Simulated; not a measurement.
**GaRuC4N4: one candidate of a structure search**

Where does this trial cell of GaRuC4N4 go when cell and atoms are let free?

Program: an electronic-structure code. Level of theory: DFT PBE, scalar-relativistic, plane waves, PAW. These are calculated values, not measurements.

### 1 The structure to begin with

Symmetry: P-43m, No. 215, cubic system. Conventional cell: a = 5.832 Å, b = 5.832 Å, c = 5.832 Å, α = 90.00°, β = 90.00°, γ = 90.00°. Ga (site symmetry -43m) has 4 C at 1.90 Å in its first shell of neighbours. Ru (site symmetry -43m) has 4 N at 1.98 Å in its first shell of neighbours. Around C (site symmetry 3m) lie 1 N at 1.17 Å and 1 Ga at 1.90 Å. N (site symmetry 3m) has 1 C at 1.17 Å and 1 Ru at 1.98 Å in its first shell of neighbours.

As a file:

```xyz
10
Lattice="5.8324 0.0000 0.0000 0.0000 5.8324 0.0000 0.0000 0.0000 5.8324" Properties=species:S:1:pos:R:3 pbc="T T T"
Ga    0.0000    0.0000    0.0000
Ru    2.9162    2.9162    2.9162
C     1.0947    1.0947    1.0947
C     1.0947    4.7377    4.7377
C     4.7377    1.0947    4.7377
C     4.7377    4.7377    1.0947
N     1.7702    1.7702    1.7702
N     1.7702    4.0622    4.0622
N     4.0622    1.7702    4.0622
N     4.0622    4.0622    1.7702
```

Recipe of the guess: two interpenetrating cyanide-bridged diamond nets (P-43m, No. 215). Lengths come from tabulated atomic sizes and are only a guess.

### 2 A first look at the guess

The input, input.yaml:

```yaml
crystal:
  lattice:
    - [5.83239242, 0.0, 0.0]
    - [0.0, 5.83239242, 0.0]
    - [0.0, 0.0, 5.83239242]
  atoms:
    - { symbol: Ga, position: [0.0, 0.0, 0.0] }
    - { symbol: Ru, position: [0.5, 0.5, 0.5], spin: 1.0 }
    - { symbol: C, position: [0.18768561, 0.18768561, 0.18768561] }
    - { symbol: C, position: [0.18768561, 0.81231439, 0.81231439] }
    - { symbol: C, position: [0.81231439, 0.18768561, 0.81231439] }
    - { symbol: C, position: [0.81231439, 0.81231439, 0.18768561] }
    - { symbol: "N", position: [0.30350426, 0.30350426, 0.30350426] }
    - { symbol: "N", position: [0.30350426, 0.69649574, 0.69649574] }
    - { symbol: "N", position: [0.69649574, 0.30350426, 0.69649574] }
    - { symbol: "N", position: [0.69649574, 0.69649574, 0.30350426] }
basis:
  ecutwfc: 420
kpoints:
  mp_grid: { grid: [4, 4, 4] }
hamiltonian:
  xc: pbe
scf:
  occupations: { method: gaussian, width: 0.1 }
  lower_state_search: "off"
output:
  forces: true
  stress: true
  eigenvalues: true
  populations: true
magnetization:
  spin_polarized: true
```

Started as:

```bash
dft run input.yaml --threads 1 --pin off --max-ram 2560MiB --backend cpu --events-out ev --progress --plain --runs-dir out
```

What it wrote, cut to the lines that bear on the results:

```text
[...]
SCF converged after 16 iterations
Magnetization: 3.0000 μB (34.0000 up, 31.0000 down)
Absolute magnetization: 3.0578 μB (∫|ρ↑−ρ↓|, with the PAW one-centre terms)
Spin contamination: 0.0108 ħ² per cell (⟨S²⟩ above its minimum at these occupations)
[...]
Free energy (F): -12195.385340 eV
[...]
E sigma→0 (E₀):  -12195.385340 eV
Entropy (-TS):   -0.000000 eV (-0.000 meV/atom)
Fermi energy:    2.772699 eV
[...]
--- Forces (eV/Å), atoms counted from 1 ---
  atom   1  Ga     0.00000000     0.00000000     0.00000000
  atom   2  Ru    -0.00000000     0.00000000     0.00000000
  atom   3  C      0.56745611     0.56745611     0.56745611
[...]
  atom   8  N     -0.19367787     0.19367787     0.19367787
[...]
--- Stress (GPa, compression-positive) ---
        4.020673       0.000000       0.000000
       -0.000000       4.020673      -0.000000
        0.000000      -0.000000       4.020673
  P = ⅓ Tr σ = 4.0207 GPa (40.207 kbar)
--- Band table (eV; the first three rows and the last of 20) ---
[...]
--- Löwdin populations: 10 sites ---
  site symbol       q [e]    m [muB]
     0     Ga     12.4595     0.0329
     1     Ru     15.1398     2.0264
     2      C      4.0350     0.1322
     3      C      4.0350     0.1322
     4      C      4.0350     0.1322
     5      C      4.0350     0.1322
     6      N      5.1744     0.0690
     7      N      5.1744     0.0690
     8      N      5.1744     0.0690
     9      N      5.1744     0.0690
  spilling = 0.008664 (of n_electrons = 65.000000)
```

It took 9.6 s on 1 thread of AMD EPYC 9R45 (Zen 5), shared host; peak memory 0.52 GiB.

Site by site:

| atom | moment in the atom's sphere (μB) | Löwdin electrons |
| --- | --- | --- |
| Ga1 | 0.01 | 12.46 |
| Ru2 | 1.37 | 15.14 |
| C3 | 0.04 | 4.04 |
| C4 | 0.04 | 4.04 |
| C5 | 0.04 | 4.04 |
| C6 | 0.04 | 4.04 |
| N7 | 0.01 | 5.17 |
| N8 | 0.01 | 5.17 |
| N9 | 0.01 | 5.17 |
| N10 | 0.01 | 5.17 |

The Löwdin counts miss 0.56 of the 65 electrons, which the atomic orbitals do not span, so they are no charges.

Read-out: pressure 4.0 GPa, largest force 0.98 eV/Å, gap on this mesh 0.62 eV. A cheap, loose relaxation comes first.

### 3 A loose first relaxation

Edit input.yaml of step 2 so:

```diff
@@ -32 +32,6 @@
   spin_polarized: true
+relax:
+  adjacent_minimum: "off"
+  f_tol: 0.04
+  max_steps: 70
+  cell: { stress_tol: 0.4 }
```

Started as:

```bash
dft run input.yaml --threads 1 --pin off --max-ram 2560MiB --backend cpu --events-out ev --progress --plain --runs-dir out
```

What it wrote:

```text
Warning: RAYON_NUM_THREADS=1 ignored (pool sized by the plan → 1); use --threads N
Engine: dft, x86_64-unknown-linux-gnu
Pseudopotentials: kind: paw
Pseudopotential: Ga, paw, valence charge 13, recommended cutoff 420 eV (normal), Ga.paw
Pseudopotential: Ru, paw, valence charge 16, recommended cutoff 420 eV (normal), Ru.paw
Pseudopotential: C, paw, valence charge 4, recommended cutoff 420 eV (normal), C.paw
Pseudopotential: N, paw, valence charge 5, recommended cutoff 420 eV (normal), N.paw
Functional definition: PBE
  parameter kappa = 0.804
  parameter beta = 0.06672455060314922
  exchange = pbe_x(kappa = kappa, mu = beta*pi^2/3)
  correlation = pbe_c(beta = beta)
Crystal: 10 atoms, lattice volume = 198.399 Å³
Basis set: ecut = 420 eV, 3887 PW (Γ), exchange–correlation on 80×80×80 points (8 copies of the dense FFT grid, shifted against one another)
Bands: 43, of which v1, the nominal top of the filled ones, is band 33 counted from 1 (32 counted from 0)
Symmetry: 24 space group operations
Space group: P-43m (ITA 215), of the structure as read, at distance tolerance 5.8e-5 Å
Magnetic group: BNS 215.70 (UNI 1572), of the structure as read, at distance tolerance 5.8e-5 Å
k-points: 10 of 64 (time reversal used)
Non-local potential: Ga, projectors of the file, l = 0: 2, l = 1: 2, l = 2: 3, l = 3: 1
Non-local potential: Ru, projectors of the file, l = 0: 3, l = 1: 2, l = 2: 2, l = 3: 1
Non-local potential: C, projectors of the file, l = 0: 2, l = 1: 2, l = 2: 1
Non-local potential: N, projectors of the file, l = 0: 2, l = 1: 2, l = 2: 1
PAW form: soft (Blöchl's): semilocal exchange-correlation on the pseudo side does not see the compensation charge
PAW one-centre angular grid: Ga, 590 points (default); XC on 64 Gauss nodes
PAW one-centre angular grid: Ru, 590 points (default); XC on 64 Gauss nodes
PAW one-centre angular grid: C, 110 points (default); XC on 64 Gauss nodes
PAW one-centre angular grid: N, 110 points (default); XC on 64 Gauss nodes
Initial density: superposition of atomic densities (chi_scale 0.1, normalization cell, long waves kept (reshape's long-wave potential 0.13 eV rms))
Starting moments: Σ|m| = 1 μB on 1 of 10 sites
Initial wavefunctions: pseudopotential atomic-orbital guess
Functional: x = pbe(κ = 0.804, μ = 0.2195149727645171), c = pbe(β = 0.06672455060314922)
SCF iter   1: F=—  HF=-12200.912385 eV  |F-HF|=—  |Δ(HF+E_count)|=         —  Δρ=5.27e-2 (↑5.27e-2 ↓5.23e-2)  dr2=2.74e1  dr2_m=9.12e-2  M=1.809 μB ∫|m|=1.809 μB  β_m=1.00  ethr=3.10e-3  ⟨swp⟩=6.5  Hψ=3641  notcnv=0
preconditioner: auto → none  [metal: Δε(μ)=0.018 eV  Ē_g=13.150 eV  σ=0.100 eV  W_gap=0.10  n_scr=32 (ndim 8)  ℏωp=19.9 eV  f_vac=0.186  D(μ)=10.13/eV (n_scr^D=80)  sad-step TF]
SCF iter   2: F=—  HF=-12197.760943 eV  |F-HF|=—  |Δ(HF+E_count)|=    3.15e0  Δρ=3.66e-2 (↑3.66e-2 ↓3.40e-2)  dr2=6.78e0  dr2_m=4.40e-1  M=2.959 μB ∫|m|=2.967 μB  β_m=1.00  ethr=3.10e-3  ⟨swp⟩=3.3  Hψ=1879  notcnv=0  defer=56
SCF iter   3: F=—  HF=-12196.028165 eV  |F-HF|=—  |Δ(HF+E_count)|=    1.73e0  Δρ=1.89e-2 (↑1.89e-2 ↓1.78e-2)  dr2=3.21e0  dr2_m=8.44e-3  M=2.997 μB ∫|m|=3.026 μB  β_m=0.30  ethr=3.10e-3  ⟨swp⟩=2.4  Hψ=1790  notcnv=0  defer=56
SCF iter   4: F=—  HF=-12195.358431 eV  |F-HF|=—  |Δ(HF+E_count)|=   6.70e-1  Δρ=5.45e-3 (↑5.45e-3 ↓5.43e-3)  dr2=2.21e-1  dr2_m=2.68e-3  M=3.000 μB ∫|m|=3.030 μB  β_m=1.00  ethr=3.10e-3  ⟨swp⟩=2.0  Hψ=1528  notcnv=0  defer=56
SCF iter   5: F=—  HF=-12195.367889 eV  |F-HF|=—  |Δ(HF+E_count)|=   9.46e-3  Δρ=4.03e-3 (↑4.03e-3 ↓2.78e-3)  dr2=1.37e-1  dr2_m=2.94e-3  M=3.000 μB ∫|m|=3.042 μB  β_m=1.00  ethr=3.41e-4  ⟨swp⟩=2.4  Hψ=1668  notcnv=0  defer=65
SCF iter   6: F=—  HF=-12195.374553 eV  |F-HF|=—  |Δ(HF+E_count)|=   6.66e-3  Δρ=2.06e-3 (↑2.06e-3 ↓1.53e-3)  dr2=4.73e-2  dr2_m=1.84e-4  M=3.000 μB ∫|m|=3.045 μB  β_m=1.00  ethr=2.10e-4  ⟨swp⟩=1.1  Hψ=797  notcnv=0  defer=65
SCF iter   7: F=—  HF=-12195.377052 eV  |F-HF|=—  |Δ(HF+E_count)|=   2.50e-3  Δρ=5.34e-4 (↑5.34e-4 ↓4.63e-4)  dr2=1.03e-3  dr2_m=9.31e-5  M=3.000 μB ∫|m|=3.049 μB  β_m=0.30  ethr=7.28e-5  ⟨swp⟩=2.0  Hψ=913  notcnv=0  defer=65
Mixer restart at iter 7: flushing history
spin-set hold released at iteration 7 (site moments contracting): the magnetisation degrees of freedom join the quasi-Newton model from the next iteration; the mixer history was flushed
SCF iter   8: F=—  HF=-12195.381083 eV  |F-HF|=—  |Δ(HF+E_count)|=   4.03e-3  Δρ=3.78e-4 (↑3.78e-4 ↓3.13e-4)  dr2=4.61e-4  dr2_m=4.79e-5  M=3.000 μB ∫|m|=3.049 μB  β_m=0.63  ethr=1.58e-6  ⟨swp⟩=2.0  Hψ=1307  notcnv=0  defer=65
SCF iter   9: F=—  HF=-12195.386273 eV  |F-HF|=—  |Δ(HF+E_count)|=   5.19e-3  Δρ=7.06e-4 (↑7.00e-4 ↓7.06e-4)  dr2=7.30e-3  dr2_m=4.02e-5  M=3.000 μB ∫|m|=3.053 μB  β_m=0.43  ethr=7.10e-7  ⟨swp⟩=2.6  Hψ=1552  notcnv=0  defer=65  recentre
SCF iter  10: F=—  HF=-12195.385317 eV  |F-HF|=—  |Δ(HF+E_count)|=   9.56e-4  Δρ=2.75e-4 (↑2.75e-4 ↓1.97e-4)  dr2=5.28e-4  dr2_m=3.14e-5  M=3.000 μB ∫|m|=3.052 μB  β_m=0.36  ethr=7.10e-7  ⟨swp⟩=2.2  Hψ=1594  notcnv=0  defer=65
SCF iter  11: F=—  HF=-12195.385255 eV  |F-HF|=—  |Δ(HF+E_count)|=   6.28e-5  Δρ=1.20e-4 (↑1.20e-4 ↓8.92e-5)  dr2=1.67e-5  dr2_m=1.69e-5  M=3.000 μB ∫|m|=3.052 μB  β_m=0.49  ethr=7.10e-7  ⟨swp⟩=1.8  Hψ=1025  notcnv=0  defer=65
SCF iter  12: F=—  HF=-12195.385341 eV  |F-HF|=—  |Δ(HF+E_count)|=   8.62e-5  Δρ=4.06e-5 (↑3.62e-5 ↓4.06e-5)  dr2=7.68e-6  dr2_m=1.49e-6  M=3.000 μB ∫|m|=3.053 μB  β_m=0.47  ethr=2.56e-8  ⟨swp⟩=2.7  Hψ=1489  notcnv=0  defer=65
SCF iter  13: F=—  HF=-12195.385340 eV  |F-HF|=—  |Δ(HF+E_count)|=   1.25e-6  Δρ=2.19e-5 (↑2.19e-5 ↓2.03e-5)  dr2=6.53e-7  dr2_m=6.60e-7  M=3.000 μB ∫|m|=3.053 μB  β_m=0.68  ethr=1.18e-8  ⟨swp⟩=2.0  Hψ=1192  notcnv=0  defer=65
SCF iter  14: F=—  HF=-12195.385340 eV  |F-HF|=—  |Δ(HF+E_count)|=   5.32e-7  Δρ=6.91e-6 (↑6.12e-6 ↓6.91e-6)  dr2=9.08e-8  dr2_m=3.93e-8  M=3.000 μB ∫|m|=3.053 μB  β_m=0.58  ethr=1.54e-10  ⟨swp⟩=10.3  Hψ=4648  notcnv=0
iter 15 did not close the SCF: its close was put off for a magnetic moment that had not settled (scf_convergence_deferred on its scf_iter line)
SCF iter  15: F=-12195.385340 eV  HF=-12195.385340 eV  |F-HF|=2.70e-9  |Δ(HF+E_count)|=   7.83e-8  Δρ=2.92e-6 (↑2.15e-6 ↓2.92e-6)  dr2=5.10e-9  dr2_m=1.06e-8  M=3.000 μB ∫|m|=3.053 μB  β_m=0.72  ethr=1.40e-10  ⟨swp⟩=4.2  Hψ=2649  notcnv=0
SCF iter  16: F=-12195.385340 eV  HF=-12195.385340 eV  |F-HF|=6.11e-10  |Δ(HF+E_count)|=   8.11e-9  Δρ=1.28e-6 (↑1.28e-6 ↓1.20e-6)  dr2=1.15e-9  dr2_m=2.52e-9  M=3.000 μB ∫|m|=3.053 μB  ethr=7.85e-12  ⟨swp⟩=1.3  Hψ=2455  notcnv=0
SCF 1 converged in 16 iterations: F = -12195.385340 eV  dr2 = 1.15e-9
relax step   1: F+E_penalty+E_count = -12195.38533998 eV  Δ(F+E_penalty+E_count) = +0.000e0 eV  max|allowed force component| = 5.675e-1 eV/Å  Δτ_max = 0.0000 Å  P = +4.021 GPa  Ω = 198.399 Å³  (16 SCF iters, dr2 threshold 1.00e-7 eV, accepted)
[... 21 lines left out ...]
relax step   2: F+E_penalty+E_count = -12195.53974146 eV  Δ(F+E_penalty+E_count) = -1.544e-1 eV  max|allowed force component| = 3.067e-1 eV/Å  Δτ_max = 0.0141 Å  P = +1.516 GPa  Ω = 205.889 Å³  energy of the carried Pulay correction = -1.426e-2 eV  (10 SCF iters, dr2 threshold 1.00e-6 eV, accepted)
[... 15 lines left out ...]
relax step   3: F+E_penalty+E_count = -12195.57084689 eV  Δ(F+E_penalty+E_count) = -3.111e-2 eV  max|allowed force component| = 2.737e-2 eV/Å  Δτ_max = 0.0083 Å  P = +0.159 GPa  Ω = 211.646 Å³  energy of the carried Pulay correction = -2.487e-2 eV  (8 SCF iters, dr2 threshold 1.00e-6 eV, accepted)
[... 12 lines left out ...]
relax step   4: F+E_penalty+E_count = -12195.60513388 eV  Δ(F+E_penalty+E_count) = -3.429e-2 eV  max|allowed force component| = 2.897e-2 eV/Å  Δτ_max = 0.0000 Å  P = +0.388 GPa  Ω = 211.646 Å³  stress off target by 3.88e-1 GPa  SCF on the basis re-selected at this cell (its energy is not comparable with the rows above)  (7 SCF iters)
basis re-selected at this cell: Δ(F+E_penalty+E_count) = -3.429e-2 eV, ΔP = +0.229 GPa vs the last step (what re-selecting the basis moved, of the pressure what is left beyond the Pulay correction that the steps carried, after the strain that the cell walked since its last selection, with what the two solves' SCF thresholds leave and, on support functions, any second-order correction that the steps lacked; it is no measure of the basis error at this ecutwfc). This SCF's stress stands 3.88e-1 GPa from its target on what of the cell is left free (relax.cell.stress_tol is 4.00e-1 GPa) and its largest allowed force component is 2.90e-2 eV/Å (relax.f_tol is 4.00e-2 eV/Å): within both
SCF converged after 7 iterations
Magnetization: 3.0000 μB (34.0000 up, 31.0000 down)
Absolute magnetization: 3.0437 μB (∫|ρ↑−ρ↓|, with the PAW one-centre terms)
Spin contamination: 0.0121 ħ² per cell (⟨S²⟩ above its minimum at these occupations)
Per-site moments (μB) at R_I (Å): [(0.003823028302112298, 0.8085572529212618), (1.501241853903113, 0.8377507850575244), (0.03221406623482563, 0.48260435143437447), (0.0322140662348257, 0.48260435143437513), (0.03221406623482571, 0.48260435143437513), (0.03221406623482577, 0.48260435143437513), (0.008329062088293756, 0.48260435143437447), (0.00832906208829382, 0.48260435143437513), (0.00832906208829376, 0.48260435143437513), (0.008329062088293827, 0.48260435143437513)]
Free energy (F): -12195.605134 eV
Harris-Foulkes:  -12195.605134 eV  (|F-HF|=2.02e-8)
Internal energy: -12195.605134 eV  (E = F + TS)
E sigma→0 (E₀):  -12195.605134 eV
Fermi energy:    2.336635 eV
--- Per-component energies (eV) ---
  E_band       = -766.950129
  E_kinetic    = 1483.432998
  E_local      = -8114.201033  (includes V_loc(G=0)·N_el)
  E_nonlocal   = 1076.510112
  E_hartree    = 3173.359248
  E_xc         = -674.309034
  E_vxc        = -815.854565  (∫ρ·V_xc dr)
  E_paw        = -6360.861912  (= ΣΔE_a)
  E_vpaw       = -743.553384  (= ΣTr[D̂ρ^β])
  E_aug_tail   = 0.000166  (compensation charges beyond the density's cutoff)
  E_ewald      = -2779.535679
  E_smearing   = -0.000000  (= −TS)
  E_closure    = 0.000000  (closes the sum)
  Σ components = -12195.605134   (vs F -12195.605134, Δ=0.00e0)
--- Forces (eV/Å), atoms counted from 1 ---
  atom   1  Ga     0.00000000    -0.00000000     0.00000000
  atom   2  Ru     0.00000000     0.00000000     0.00000000
  atom   3  C      0.02897150     0.02897150     0.02897150
  atom   4  C      0.02897150    -0.02897150    -0.02897150
  atom   5  C     -0.02897150     0.02897150    -0.02897150
  atom   6  C     -0.02897150    -0.02897150     0.02897150
  atom   7  N     -0.02265529    -0.02265529    -0.02265529
  atom   8  N     -0.02265529     0.02265529     0.02265529
  atom   9  N      0.02265529    -0.02265529     0.02265529
  atom  10  N      0.02265529     0.02265529    -0.02265529
  max |Σ_I F_I| component: 6.59e-17 eV/Å
--- Stress (GPa, compression-positive) ---
        0.387958       0.000000      -0.000000
       -0.000000       0.387958       0.000000
       -0.000000       0.000000       0.387958
  P = ⅓ Tr σ = 0.3880 GPa (3.880 kbar)
--- Band table (eV; the first three rows and the last of 20) ---
  k-point 0 ↑: bands = ["-70.9547", "-41.0346", "-41.0346", "-41.0346", "-16.5728", "-16.4631", "-16.4631", "-16.4631", "-13.6169", "-13.6169", "-13.6169", "-13.4444", "-13.4444", "-8.4903", "-6.1911", "-6.1911", "-6.1911", "-5.6211", "-3.7788", "-3.7788", "-3.7788", "-3.3129", "-3.3129", "-2.4626", "-2.4626", "-2.4626", "-2.4246", "-2.4246", "-2.4246", "0.8191", "0.8191", "1.4682", "1.4682", "1.4682", "4.8988", "4.8988", "4.8988", "5.3907", "5.5730", "5.5730", "6.3144", "6.3144", "6.3144"]
[... 3 lines left out ...]
--- Relaxed structure (3 steps of the walk, 3 accepted, 1 SCFs on fresh bases) ---
  F+E_penalty+E_count = -12195.60513388 eV   max|allowed force component| = 2.897e-2 eV/Å   (the final SCF, on the basis selected at the relaxed cell)
  cell:  # Å, volume = 211.6458 Å³
    - [5.959409169012451, -5.537048590113303e-34, -1.4123486258839727e-33]
    - [-5.537048590113303e-34, 5.959409169012451, -6.419766481290786e-34]
    - [-8.987673073807101e-34, -6.419766481290786e-34, 5.959409169012451]
  atoms:
    - { symbol: Ga, position: [-1.0224126772097856e-19, -4.2755439228773144e-20, -2.044825354419578e-20] }
    - { symbol: Ru, position: [0.5, 0.5, 0.5] }
    - { symbol: C, position: [0.18989913745209186, 0.18989913745209186, 0.18989913745209186] }
    - { symbol: C, position: [0.18989913745209186, 0.8101008625479084, 0.8101008625479084] }
    - { symbol: C, position: [0.8101008625479084, 0.18989913745209186, 0.8101008625479084] }
    - { symbol: C, position: [0.8101008625479084, 0.8101008625479084, 0.18989913745209186] }
    - { symbol: N, position: [0.3032444197272834, 0.3032444197272834, 0.3032444197272834] }
    - { symbol: N, position: [0.3032444197272834, 0.6967555802727167, 0.6967555802727167] }
    - { symbol: N, position: [0.6967555802727167, 0.3032444197272834, 0.6967555802727167] }
    - { symbol: N, position: [0.6967555802727167, 0.6967555802727167, 0.3032444197272834] }
--- Löwdin populations: 10 sites ---
  site symbol       q [e]    m [muB]
     0     Ga     12.4609     0.0307
     1     Ru     15.1646     2.1621
     2      C      4.0265     0.1051
     3      C      4.0265     0.1051
     4      C      4.0265     0.1051
     5      C      4.0265     0.1051
     6      N      5.1771     0.0653
     7      N      5.1771     0.0653
     8      N      5.1771     0.0653
     9      N      5.1771     0.0653
  spilling = 0.008613 (of n_electrons = 65.000000)
```

Run time: 27 s. Hardware: 1 thread of AMD EPYC 9R45 (Zen 5), shared host; peak memory 0.57 GiB.

Step by step:

| step | energy from step 1 (eV/cell) | largest force component (eV/Å) | pressure (GPa) | volume (Å³) |
| --- | --- | --- | --- | --- |
| 1 | 0.0000 | 0.5675 | 4.02 | 198.40 |
| 2 | -0.1544 | 0.3067 | 1.52 | 205.89 |
| 3 | -0.1855 | 0.0274 | 0.16 | 211.65 |
| 4 | -0.2198 | 0.0290 | 0.39 | 211.65 |

Step 1 is the start. Step 4 repeats the geometry before it on a plane-wave basis chosen anew for that cell, so its energy need not be comparable with the rows above.

|  | before | after | change |
| --- | --- | --- | --- |
| a (Å) | 5.832 | 5.959 | +2.2 % |
| b (Å) | 5.832 | 5.959 | +2.2 % |
| c (Å) | 5.832 | 5.959 | +2.2 % |
| volume (Å³/atom) | 19.84 | 21.16 | +6.7 % |
| shortest distance (Å) | 1.170 | 1.170 | 0.0 % |
| space group (0.01 Å) | P-43m | P-43m | same |

The run keeps the 24 symmetry operations of the start, so it could not have lowered the symmetry.

Per atom:

| atom | moment in the atom's sphere (μB) | Löwdin electrons |
| --- | --- | --- |
| Ga1 | 0.00 | 12.46 |
| Ru2 | 1.50 | 15.16 |
| C3 | 0.03 | 4.03 |
| C4 | 0.03 | 4.03 |
| C5 | 0.03 | 4.03 |
| C6 | 0.03 | 4.03 |
| N7 | 0.01 | 5.18 |
| N8 | 0.01 | 5.18 |
| N9 | 0.01 | 5.18 |
| N10 | 0.01 | 5.18 |

The Löwdin counts miss 0.56 of the 65 electrons, which the atomic orbitals do not span, so they are no charges.

[end of part 1 of 3]
